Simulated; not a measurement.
# Lu2Ta: a trial structure relaxed, part 2 of 2

Aim: relax a trial structure of Lu2Ta and see where it ends.

DFT PBE, scalar-relativistic, plane waves, PAW.

## 4. Final relaxation

The end of the coarse run is made exact in the group found at a tolerance of 0.06 Å and reduced to its primitive cell.

File input.yaml:

```yaml
crystal:
  lattice:
    - [5.139146901, 0.0, 0.0]
    - [-2.5695734505, 4.45063177, 0.0]
    - [0.0, 0.0, 3.0790677753]
  atoms:
    - { symbol: Lu, position: [0.3333333333, 0.6666666667, 0.5] }
    - { symbol: Lu, position: [0.6666666667, 0.3333333333, 0.5] }
    - { symbol: Ta, position: [0.0, 0.0, 0.0] }
basis:
  ecutwfc: 420
kpoints:
  mp_grid: { grid: [12, 12, 16] }
hamiltonian:
  xc: pbe
scf:
  occupations: { method: gaussian, width: 0.1 }
output:
  forces: true
  stress: true
  eigenvalues: true
relax:
  adjacent_minimum: "off"
  f_tol: 0.01
  max_steps: 80
  cell: { stress_tol: 0.05 }
```

Command:

```bash
$ dft run input.yaml --threads 1 --pin off --max-ram 2560MiB --backend cpu --events-out ev --progress --plain --runs-dir out
```

The program printed, shortened:

```text
Warning: RAYON_NUM_THREADS=1 ignored (pool sized by the plan → 1); use --threads N
[...]
Pseudopotentials: kind: paw
Pseudopotential: Lu, paw, valence charge 25, recommended cutoff 420 eV (normal), Lu.paw
Pseudopotential: Ta, paw, valence charge 13, recommended cutoff 420 eV (normal), Ta.paw
Functional definition: PBE
[...]
Crystal: 3 atoms, lattice volume = 70.426 Å³
Basis set: ecut = 420 eV, 1373 PW (Γ), exchange–correlation on 72×72×48 points (8 copies of the dense FFT grid, shifted against one another)
Bands: 38, of which v1, the nominal top of the filled ones, is band 32 counted from 1 (31 counted from 0)
Symmetry: 24 space group operations
Space group: P6/mmm (ITA 191), of the structure as read, at distance tolerance 4.1e-5 Å
k-points: 171 of 2304
[...]
SCF iter   1: F=—  HF=-39396.038093 eV  |F-HF|=—  |Δ(HF+E_count)|=         —  Δρ=9.34e-3  dr2=1.37e-1  ethr=1.77e-3  ⟨swp⟩=6.4  Hψ=30088  notcnv=0
[...]
--- Stress (GPa, compression-positive) ---
        0.018951      -0.000000      -0.000000
        0.000000       0.018951      -0.000000
       -0.000000      -0.000000      -0.014746
  P = ⅓ Tr σ = 0.0077 GPa (0.077 kbar)
--- Band table (eV; the first three rows and the last of 171) ---
[...]
--- Relaxed structure (3 steps of the walk, 3 accepted, 1 SCFs on fresh bases) ---
  F+E_penalty+E_count = -39396.01568976 eV   max|allowed force component| = 5.782e-17 eV/Å   (the final SCF, on the basis selected at the relaxed cell)
  cell:  # Å, volume = 70.2296 Å³
    - [5.137459117324158, -6.391305865266268e-34, 4.7934793989497016e-34]
    - [-2.568729558662079, 4.4491701065067, 3.1382935432022194e-34]
    - [2.8719645951499975e-34, 3.829286126866663e-34, 3.072505642941217]
  atoms:
    - { symbol: Lu, position: [0.3333333333333333, 0.6666666666666666, 0.5000000000000001] }
    - { symbol: Lu, position: [0.6666666666666666, 0.3333333333333333, 0.5000000000000001] }
    - { symbol: Ta, position: [-6.089218927799474e-35, 1.5626426495765465e-35, -1.8080606377532357e-35] }
```

It took 1.7 min on 1 thread of Intel Xeon at 2.70GHz, shared host; peak memory 0.64 GiB.

Step by step:

| step | energy from step 1 (eV/cell) | largest force component (eV/Å) | pressure (GPa) | volume (Å³) |
| --- | --- | --- | --- | --- |
| 1 | 0.0000 | 0.0000 | -0.22 | 70.43 |
| 2 | -0.0002 | 0.0000 | 0.22 | 70.05 |
| 3 | -0.0003 | 0.0000 | 0.01 | 70.23 |
| 4 | -0.0002 | 0.0000 | 0.01 | 70.23 |

Step 1 is the start. Step 4 repeats the geometry before it on a plane-wave basis chosen anew for that cell, so its energy need not be comparable with the rows above.

|  | before | after | change |
| --- | --- | --- | --- |
| a (Å) | 5.139 | 5.137 | 0.0 % |
| b (Å) | 5.139 | 5.137 | 0.0 % |
| c (Å) | 3.079 | 3.073 | -0.2 % |
| volume (Å³/atom) | 23.48 | 23.41 | -0.3 % |
| shortest distance (Å) | 2.967 | 2.966 | 0.0 % |
| space group (0.01 Å) | P6/mmm | P6/mmm | same |

Forces and stress were held to the start's 24 operations: a distortion of lower symmetry was not tested.

## 5. Summary of results

This closing draws on all 2 parts. Changes of volume or cell count from the first structure of part 1.

| quantity | value |
| --- | --- |
| symmetry at the end (tolerance 0.05 Å) | space group P6/mmm (No. 191) |
| conventional cell | a = 5.137 Å, b = 5.137 Å, c = 3.073 Å, α = 90.00°, β = 90.00°, γ = 120.00° |
| volume | 23.41 Å³/atom |
| energy over the elements | +0.37 eV/atom |
| gap on the mesh | none (metal) |

The space group P6/mmm (No. 191) is kept, and the volume per atom grows by 25.3 % from the first guess. The formation energy is positive, so the separate elements lie lower. No finished test with a distortion of lower symmetry is shown, so the end may be a saddle point. The runs treat Lu, Ta without spin-orbit coupling.
